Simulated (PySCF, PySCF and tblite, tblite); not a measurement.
# C6H8O2: a path driven as a shift of bonds, and NMR exchange

Aim: the barrier and rate of a shift of bonds in C6H8O2 (`C=C/C(O)=C/C(C)=O`), and what it does to NMR lines.

Computed with tblite 0.8.0 (tight binding) and PySCF 2.14.0 (DFT, with response routines of our own); each step states its level. Atoms count from 0 throughout.

## 1. The molecule as given

16 atoms, charge 0, multiplicity 1; geometry from: force field or distance geometry start.

Bonds of the start (Å): C0–C1 1.33, C0–H8 1.09, C0–H9 1.09, C1–C2 1.47, C1–H10 1.07, C2–C4 1.33, C2–O3 1.41, C4–C5 1.47, C4–H12 1.08, C5–C6 1.50, C5–O7 1.24, C6–H13 1.11, C6–H14 1.09, C6–H15 1.10, O3–H11 1.02.

## 2. GFN2-xTB relaxation, start minimum

What the job is given:

```
{"job": {"xc": "GFN2-xTB", "basis": "xTB", "kind": "relax"}, "charge": 0, "multiplicity": 1}
C     -1.001200     4.385500     0.775800
C     -0.211500     3.341000     0.528700
C     -0.884300     2.182500    -0.082400
O     -2.257900     2.271400    -0.379600
C     -0.221100     1.065900    -0.373600
C     -0.996300    -0.010200    -0.997900
C     -0.296200    -1.292900    -1.357300
O     -2.210000     0.073100    -1.244100
H     -2.039600     4.258400     0.486300
H     -0.629300     5.294900     1.237100
H      0.830300     3.331200     0.776900
H     -2.961400     2.219000     0.354300
H      0.831600     0.995500    -0.155300
H     -0.162800    -1.325700    -2.460200
H     -0.894700    -2.133700    -0.991800
H      0.677700    -1.270400    -0.850500
```

Launch:

```console
$ OMP_NUM_THREADS=1 python ens_run.py task.json out
```

The driver reads the study from task.json and runs its stages one after another.

Standard output:

```text
step      E/eV     max force
  0    -679.23200    2.273
  1    -679.38613    2.207
  2    -679.48731    1.092
  3    -679.55980    0.737
  4    -679.63451    0.880
  5    -679.66539    0.698
  6    -679.68791    0.591
  7    -679.70907    0.507
  8    -679.72423    0.370
  9    -679.73476    0.332
 10    -679.74626    0.284
 11    -679.75819    0.399
 12    -679.76856    0.330
 13    -679.77673    0.225
 14    -679.78524    0.268
 15    -679.79703    0.338
 16    -679.81374    0.502
 17    -679.83784    0.548
 18    -679.87535    0.785
 19    -679.93369    0.926
 20    -680.02176    1.084
 21    -680.10140    1.280
 22    -680.06892    2.321
 23    -680.22782    0.809
 24    -680.27815    0.563
 25    -680.36656    1.074
 26    -680.39695    0.507
 27    -680.43465    0.319
 28    -680.45374    0.561
 29    -680.46897    0.331
 30    -680.48332    0.480
 31    -680.49687    0.303
 32    -680.51143    0.317
 33    -680.52361    0.349
 34    -680.53652    0.253
 35    -680.54339    0.146
 36    -680.54726    0.142
 37    -680.55027    0.145
 38    -680.55341    0.127
 39    -680.55638    0.135
 40    -680.55925    0.131
 41    -680.56207    0.136
 42    -680.56468    0.118
 43    -680.56692    0.112
 44    -680.56888    0.122
 45    -680.57053    0.136
 46    -680.57179    0.120
 47    -680.57265    0.076
 48    -680.57315    0.053
 49    -680.57342    0.043
 50    -680.57360    0.039
 51    -680.57377    0.032
 52    -680.57392    0.038
 53    -680.57406    0.028
 54    -680.57416    0.030
 55    -680.57425    0.027
 56    -680.57434    0.027
 57    -680.57445    0.027
 58    -680.57457    0.024
 59    -680.57470    0.029
 60    -680.57486    0.039
 61    -680.57509    0.038
 62    -680.57538    0.049
 63    -680.57570    0.049
 64    -680.57601    0.039
 65    -680.57627    0.038
 66    -680.57653    0.046
 67    -680.57675    0.042
 68    -680.57692    0.030
 69    -680.57709    0.032
 70    -680.57731    0.037
 71    -680.57760    0.040
 72    -680.57792    0.036
 73    -680.57817    0.038
 74    -680.57837    0.038
 75    -680.57860    0.047
 76    -680.57898    0.052
 77    -680.57949    0.067
 78    -680.57990    0.089
 79    -680.58052    0.076
 80    -680.58098    0.053
 81    -680.58155    0.050
 82    -680.58189    0.059
 83    -680.58244    0.077
 84    -680.58299    0.108
 85    -680.58355    0.104
 86    -680.58420    0.110
 87    -680.58497    0.082
 88    -680.58568    0.074
 89    -680.58631    0.079
 90    -680.58684    0.058
 91    -680.58728    0.049
 92    -680.58749    0.044
 93    -680.58771    0.036
 94    -680.58805    0.048
 95    -680.58845    0.047
 96    -680.58869    0.031
 97    -680.58878    0.029
 98    -680.58883    0.027
 99    -680.58889    0.025
100    -680.58907    0.028
101    -680.58924    0.035
102    -680.58953    0.041
103    -680.58981    0.039
104    -680.59006    0.029
105    -680.59017    0.021
106    -680.59020    0.041
107    -680.59029    0.024
108    -680.59036    0.015
109    -680.59043    0.015
110    -680.59046    0.010
111    -680.59048    0.012
112    -680.59051    0.016
113    -680.59054    0.016
114    -680.59056    0.017
115    -680.59058    0.015
116    -680.59060    0.011
117    -680.59062    0.008
118    -680.59064    0.007
119    -680.59066    0.009
120    -680.59067    0.008
121    -680.59068    0.009
122    -680.59070    0.011
123    -680.59072    0.011
124    -680.59074    0.013
125    -680.59077    0.012
126    -680.59080    0.012
127    -680.59082    0.010
128    -680.59084    0.008
129    -680.59085    0.008
130    -680.59086    0.007
131    -680.59087    0.006
132    -680.59088    0.005
133    -680.59089    0.008
134    -680.59089    0.009
135    -680.59090    0.009
136    -680.59091    0.011
137    -680.59093    0.011
138    -680.59095    0.014
139    -680.59098    0.013
140    -680.59101    0.013
141    -680.59103    0.011
142    -680.59106    0.012
143    -680.59109    0.013
144    -680.59112    0.013
145    -680.59114    0.011
146    -680.59115    0.009
147    -680.59115    0.006
148    -680.59116    0.007
149    -680.59117    0.005
150    -680.59117    0.004
151    -680.59118    0.004
152    -680.59118    0.004
153    -680.59118    0.004
154    -680.59118    0.003
155    -680.59118    0.002
```

Gain 1.359 eV; displacement 0.46 Å root mean square.

## 3. Relaxed scan, to the middle

What the job is given:

```
{"job": {"xc": "GFN2-xTB", "basis": "xTB", "coordinate": [["d", [11, 3], 1], ["d", [11, 7], -1]], "kind": "drive"}, "charge": 0, "multiplicity": 1}
C     -0.890579     4.521904     0.839161
C     -0.293270     3.405444     0.436715
C     -1.031225     2.231279    -0.014431
O     -2.352969     2.319891    -0.008307
C     -0.380871     1.098738    -0.422468
C     -1.108974    -0.059571    -0.868113
C     -0.282585    -1.245674    -1.292237
O     -2.341445    -0.091452    -0.905208
H     -1.964701     4.598522     0.845665
H     -0.331844     5.380215     1.169014
H      0.782919     3.312436     0.424095
H     -2.704954     1.445287    -0.340456
H      0.694894     1.063988    -0.413882
H      0.371672    -0.962266    -2.114335
H     -0.931886    -2.058243    -1.606532
H      0.339239    -1.575091    -0.462189
```

Standard output:

```text
point  coordinate     E/eV
  0     -0.520     -680.57282
  1     -0.358     -680.52300
  2     -0.187     -680.45751
  3     -0.004     -680.41635
```

The highest point is number 3, 3.6 kcal/mol above the first.

## 4. Relaxed scan, from the middle, back

What the job is given:

```
{"job": {"xc": "GFN2-xTB", "basis": "xTB", "coordinate": [["d", [11, 3], 1], ["d", [11, 7], -1]], "kind": "drive"}, "charge": 0, "multiplicity": 1}
C     -0.900795     4.541815     0.845187
C     -0.292301     3.433817     0.440016
C     -1.033248     2.253175    -0.009662
O     -2.313489     2.275218    -0.027579
C     -0.327819     1.115587    -0.418020
C     -1.054149     0.000860    -0.845406
C     -0.335632    -1.237085    -1.291126
O     -2.326896     0.015154    -0.867685
H     -1.976612     4.598148     0.854991
H     -0.357654     5.410117     1.174430
H      0.784343     3.347223     0.421110
H     -2.587204     1.150884    -0.452587
H      0.746879     1.092135    -0.402093
H      0.320209    -1.002312    -2.127646
H     -1.055671    -1.993970    -1.590290
H      0.279525    -1.617184    -0.477724
```

Standard output:

```text
point  coordinate     E/eV
  0     -0.100     -680.43219
  1     -0.190     -680.45865
  2     -0.276     -680.49124
  3     -0.359     -680.52335
  4     -0.441     -680.55224
  5     -0.520     -680.57328
  6     -0.599     -680.58585
  7     -0.678     -680.59095
```

## 5. Relaxed scan, from the middle, on

job is that of step 4.

Standard output:

```text
point  coordinate     E/eV
  0      0.084     -680.41552
  1      0.176     -680.42748
  2      0.265     -680.44847
  3      0.350     -680.47132
  4      0.432     -680.49171
  5      0.514     -680.50687
  6      0.595     -680.51591
  7      0.674     -680.51542
```

## 6. Nudged elastic band, leg 1

What the job is given:

```
{"job": {"xc": "GFN2-xTB", "basis": "xTB", "kind": "neb"}, "charge": 0, "multiplicity": 1}
C     -0.882902     4.521760     0.838339
C     -0.289537     3.406741     0.426126
C     -1.031321     2.233596    -0.021491
O     -2.352918     2.323970    -0.010296
C     -0.383884     1.099553    -0.430030
C     -1.114824    -0.058707    -0.870940
C     -0.291792    -1.247779    -1.293233
O     -2.347431    -0.088540    -0.904699
H     -1.956944     4.598603     0.855456
H     -0.320899     5.378638     1.166591
H      0.786546     3.313713     0.402934
H     -2.707332     1.449550    -0.340407
H      0.691814     1.063343    -0.424904
H      0.372777    -0.964996    -2.107076
H     -0.943145    -2.054830    -1.617345
H      0.319302    -1.585330    -0.458372
```

Standard output:

```text
image   E - E0 / eV
  0       0.0000
  1       0.0121
  2       0.0258
  3       0.0739
  4       0.0712
  5       0.0683
  6       0.0672
```

The highest point is number 3, 1.7 kcal/mol above the first.

## 7. Saddle search, leg 1

What the job is given:

```
{"job": {"xc": "GFN2-xTB", "basis": "xTB", "kind": "saddle"}, "charge": 0, "multiplicity": 1}
C     -0.063265     3.117329     1.166724
C      0.494658     1.986580     0.753318
C     -0.318006     0.841316     0.296797
O     -1.557156     0.896886     0.272069
C      0.403791    -0.333576    -0.112318
C     -0.257125    -1.444613    -0.545368
C      0.456260    -2.685622    -0.981862
O     -1.572769    -1.498135    -0.611943
H     -1.136705     3.217409     1.174463
H      0.515318     3.960411     1.503411
H      1.566804     1.854309     0.734108
H     -1.918447    -0.606803    -0.296561
H      1.479195    -0.332563    -0.073889
H      1.042787    -2.483276    -1.876163
H     -0.270145    -3.463341    -1.199589
H      1.134804    -3.026312    -0.203197
```

Standard output:

```text
step      E/eV     max force
  0    -680.51730   0.0206
  1    -680.51668   0.1200
  2    -680.51739   0.0169
  3    -680.51723   0.0184
  4    -680.51710   0.0281
  5    -680.51710   0.0760
  6    -680.51726   0.0052
  7    -680.51729   0.0130
  8    -680.51729   0.0042
  9    -680.51730   0.0020
lowest wavenumbers (cm-1): -59.0 57.7 129.4 166.2 172.5 314.4
```

Point group Cs; 1 imaginary mode, 59i cm⁻¹, carried by H15, H13, H14. It was not shown to link both ends.

## 8. Saddle search, leg 1

What the job is given:

```
{"job": {"xc": "GFN2-xTB", "basis": "xTB", "kind": "saddle"}, "charge": 0, "multiplicity": 1}
C     -0.119703     3.082285     1.146751
C      0.491574     1.976580     0.739092
C     -0.257852     0.797883     0.291361
O     -1.531116     0.820888     0.278543
C      0.449743    -0.345247    -0.118449
C     -0.272676    -1.454090    -0.547173
C      0.434913    -2.697095    -0.994397
O     -1.552925    -1.438166    -0.568805
H     -1.196722     3.131408     1.155102
H      0.419179     3.952471     1.478954
H      1.568544     1.888617     0.716481
H     -1.810981    -0.344958    -0.163959
H      1.524390    -0.364989    -0.104307
H      1.091967    -2.470483    -1.831414
H     -0.287039    -3.451234    -1.294195
H      1.048704    -3.083871    -0.183585
```

Standard output:

```text
step      E/eV     max force
  0    -680.41552   0.1227
  1    -680.41477   0.0052
  2    -680.41477   0.0010
lowest wavenumbers (cm-1): -1173.4 30.8 63.9 154.5 170.8 188.2
```

Point group Cs; 1 imaginary mode, 1173i cm⁻¹, carried by H11. Steps downhill from it reached both ends.

## 9. DFT refinement, start: B3LYP-D3(BJ)/def2-SVP

What the job is given:

```
{"job": {"xc": "B3LYP", "basis": "def2-SVP", "kind": "refine"}, "charge": 0, "multiplicity": 1}
C     -0.890579     4.521904     0.839161
C     -0.293270     3.405444     0.436715
C     -1.031225     2.231279    -0.014431
O     -2.352969     2.319891    -0.008307
C     -0.380871     1.098738    -0.422468
C     -1.108974    -0.059571    -0.868113
C     -0.282585    -1.245674    -1.292237
O     -2.341445    -0.091452    -0.905208
H     -1.964701     4.598522     0.845665
H     -0.331844     5.380215     1.169014
H      0.782919     3.312436     0.424095
H     -2.704954     1.445287    -0.340456
H      0.694894     1.063988    -0.413882
H      0.371672    -0.962266    -2.114335
H     -0.931886    -2.058243    -1.606532
H      0.339239    -1.575091    -0.462189
```

Standard output:

```text
step      E/eV     max force
  0    -10439.05959   0.6404
  1    -10439.11523   0.1378
  2    -10439.11593   0.0158
  3    -10439.11596   0.0051
```

It took 57 s on 1 thread of Arm Neoverse V1, shared host; peak memory 0.62 GiB.

The energy fell by 0.056 eV, and the atoms moved 0.06 Å (root mean square).

DFT refinement, saddle of leg 1: B3LYP-D3(BJ)/def2-SVP:

What the job is given:

```
{"job": {"xc": "B3LYP", "basis": "def2-SVP", "kind": "refine"}, "charge": 0, "multiplicity": 1}
C     -0.124395     3.084282     1.145011
C      0.488958     1.976913     0.744195
C     -0.252221     0.795265     0.291264
O     -1.528607     0.816793     0.276213
C      0.454234    -0.345374    -0.120288
C     -0.270637    -1.457416    -0.547122
C      0.434263    -2.701568    -0.997086
O     -1.547884    -1.442103    -0.564544
H     -1.200906     3.137850     1.145496
H      0.414921     3.953996     1.478243
H      1.566171     1.893425     0.732591
H     -1.804125    -0.330653    -0.155676
H      1.529018    -0.363468    -0.107582
H      1.085306    -2.475485    -1.839247
H     -0.294927    -3.451180    -1.291960
H      1.050833    -3.091278    -0.189507
```

Standard output:

```text
step      E/eV     max force
  0    -10438.94458   0.6675
  1    -10439.00161   0.1606
  2    -10439.00179   0.1869
  3    -10439.00235   0.1572
  4    -10439.00274   0.3181
  5    -10439.00488   0.0540
  6    -10439.00633   0.1031
  7    -10439.00576   0.0137
```

Run time: 1.9 min. Hardware: 1 thread of Arm Neoverse V1, shared host; peak memory 0.62 GiB.

Gain 0.061 eV; displacement 0.10 Å root mean square.

## 10. DFT refinement, end: B3LYP-D3(BJ)/def2-SVP

What the job is given:

```
{"job": {"xc": "B3LYP", "basis": "def2-SVP", "kind": "refine"}, "charge": 0, "multiplicity": 1}
C     -0.852855     4.570704     0.895203
C     -0.289197     3.423629     0.539120
C     -1.087380     2.309763    -0.011403
O     -2.316160     2.405977    -0.150652
C     -0.365894     1.118069    -0.374277
C     -1.016245     0.038006    -0.891187
C     -0.319235    -1.223969    -1.284124
O     -2.322701     0.030436    -1.081975
H     -1.917257     4.703790     0.784927
H     -0.289650     5.394997     1.298056
H      0.773926     3.256088     0.635403
H     -2.667250     0.925900    -0.780421
H      0.700268     1.087729    -0.233190
H     -0.528962    -1.441483    -2.329885
H     -0.711199    -2.051146    -0.694594
H      0.752194    -1.145285    -1.133583
```

Standard output:

```text
step      E/eV     max force
  0    -10439.03998   0.6079
  1    -10439.08893   0.2368
  2    -10439.09126   0.2775
  3    -10439.09108   0.1755
  4    -10439.09327   0.1213
  5    -10439.09426   0.1187
  6    -10439.09595   0.0081
```

Run time: 1.7 min. Hardware: 1 thread of Arm Neoverse V1, shared host; peak memory 0.62 GiB.

Relaxing gained 0.056 eV and moved the atoms by 0.06 Å on average (rms).

## 11. Shieldings, start: PBE0/pcSseg-1

What the job is given:

```
{"job": {"kind": "nmr", "xc": "PBE0", "basis": "pcSseg-1", "pop": false}, "charge": 0, "multiplicity": 1}
C     -0.925481     4.550196     0.849243
C     -0.297904     3.435940     0.447739
C     -1.007723     2.239329    -0.011720
O     -2.325412     2.299960    -0.016375
C     -0.334310     1.103724    -0.419787
C     -1.077287    -0.051878    -0.864319
C     -0.316039    -1.279715    -1.305262
O     -2.323332    -0.051481    -0.889616
H     -2.016746     4.604031     0.846889
H     -0.367395     5.426477     1.186652
H      0.793508     3.372015     0.446446
H     -2.634894     1.396234    -0.358472
H      0.755044     1.087279    -0.403392
H      0.350902    -1.033150    -2.147402
H     -1.020529    -2.064376    -1.608935
H      0.321018    -1.649176    -0.485194
```

Standard output:

```text
coarse grid: 13648 points
cycle   1  E = -383.1799513514  dE =  1.188e+00  |g| = 9.035e-01  |ddm| = 3.630e+00
cycle   2  E = -382.7841220528  dE =  3.958e-01  |g| = 1.688e+00  |ddm| = 2.335e+00
cycle   3  E = -383.3238025152  dE = -5.397e-01  |g| = 2.509e-01  |ddm| = 1.863e+00
cycle   4  E = -383.3372320580  dE = -1.343e-02  |g| = 7.269e-02  |ddm| = 2.607e-01
cycle   5  E = -383.3380329741  dE = -8.009e-04  |g| = 3.094e-02  |ddm| = 6.509e-02
cycle   6  E = -383.3382176920  dE = -1.847e-04  |g| = 7.403e-03  |ddm| = 2.791e-02
cycle   7  E = -383.3382268899  dE = -9.198e-06  |g| = 2.927e-03  |ddm| = 7.498e-03
final grid: 132640 points
cycle   8  E = -383.4043814458  dE = -1.147e-05  |g| = 1.477e-02  |ddm| = 3.267e-02
cycle   9  E = -383.4042638430  dE =  1.176e-04  |g| = 2.837e-02  |ddm| = 3.458e-02
cycle  10  E = -383.4044237314  dE = -1.599e-04  |g| = 2.003e-03  |ddm| = 2.450e-02
cycle  11  E = -383.4044245747  dE = -8.433e-07  |g| = 4.735e-04  |ddm| = 1.845e-03
cycle  12  E = -383.4044246129  dE = -3.829e-08  |g| = 1.723e-04  |ddm| = 4.973e-04
cycle  13  E = -383.4044246185  dE = -5.596e-09  |g| = 5.615e-05  |ddm| = 1.888e-04
cycle  14  E = -383.4044246193  dE = -7.260e-10  |g| = 1.693e-05  |ddm| = 6.393e-05
converged SCF energy = -383.4044246193

GIAO shielding tensors (ppm)
atom      isotropic    diamagn.    paramagn.     s11        s22        s33       span
  0 C       48.551     249.934    -201.383    -74.410     45.111    174.951    249.361
  1 C       44.157     255.032    -210.875    -70.769     62.215    141.024    211.792
  2 C        5.863     254.531    -248.668    -86.450     -6.249    110.288    196.738
  3 O      168.606     393.478    -224.871      9.694    154.846    341.278    331.584
  4 C       81.193     261.828    -180.634    -11.296    108.278    146.598    157.894
  5 C      -22.351     250.060    -272.411    -98.312    -70.940    102.197    200.509
  6 C      153.757     251.148     -97.391    131.862    140.783    188.625     56.763
  7 O     -170.133     400.771    -570.904   -543.369   -292.731    325.701    869.070
  8 H       24.474      28.769      -4.295     21.186     23.128     29.106      7.920
  9 H       25.215      25.277      -0.062     22.466     24.862     28.317      5.851
 10 H       25.204      31.389      -6.184     23.261     23.493     28.859      5.598
 11 H       15.499      32.349     -16.850      1.459     13.271     31.767     30.308
 12 H       26.003      36.633     -10.630     23.428     24.251     30.330      6.902
 13 H       28.937      29.605      -0.668     25.788     28.204     32.820      7.032
 14 H       29.288      29.205       0.083     25.875     27.913     34.077      8.202
 15 H       28.938      31.330      -2.392     25.784     28.214     32.816      7.033
```

It took 20 s on 1 thread of Arm Neoverse V1, shared host; peak memory 0.81 GiB.

In short: HOMO -6.93 eV, LUMO -2.00 eV; dipole 3.03 D.

[end of part 1 of 2]
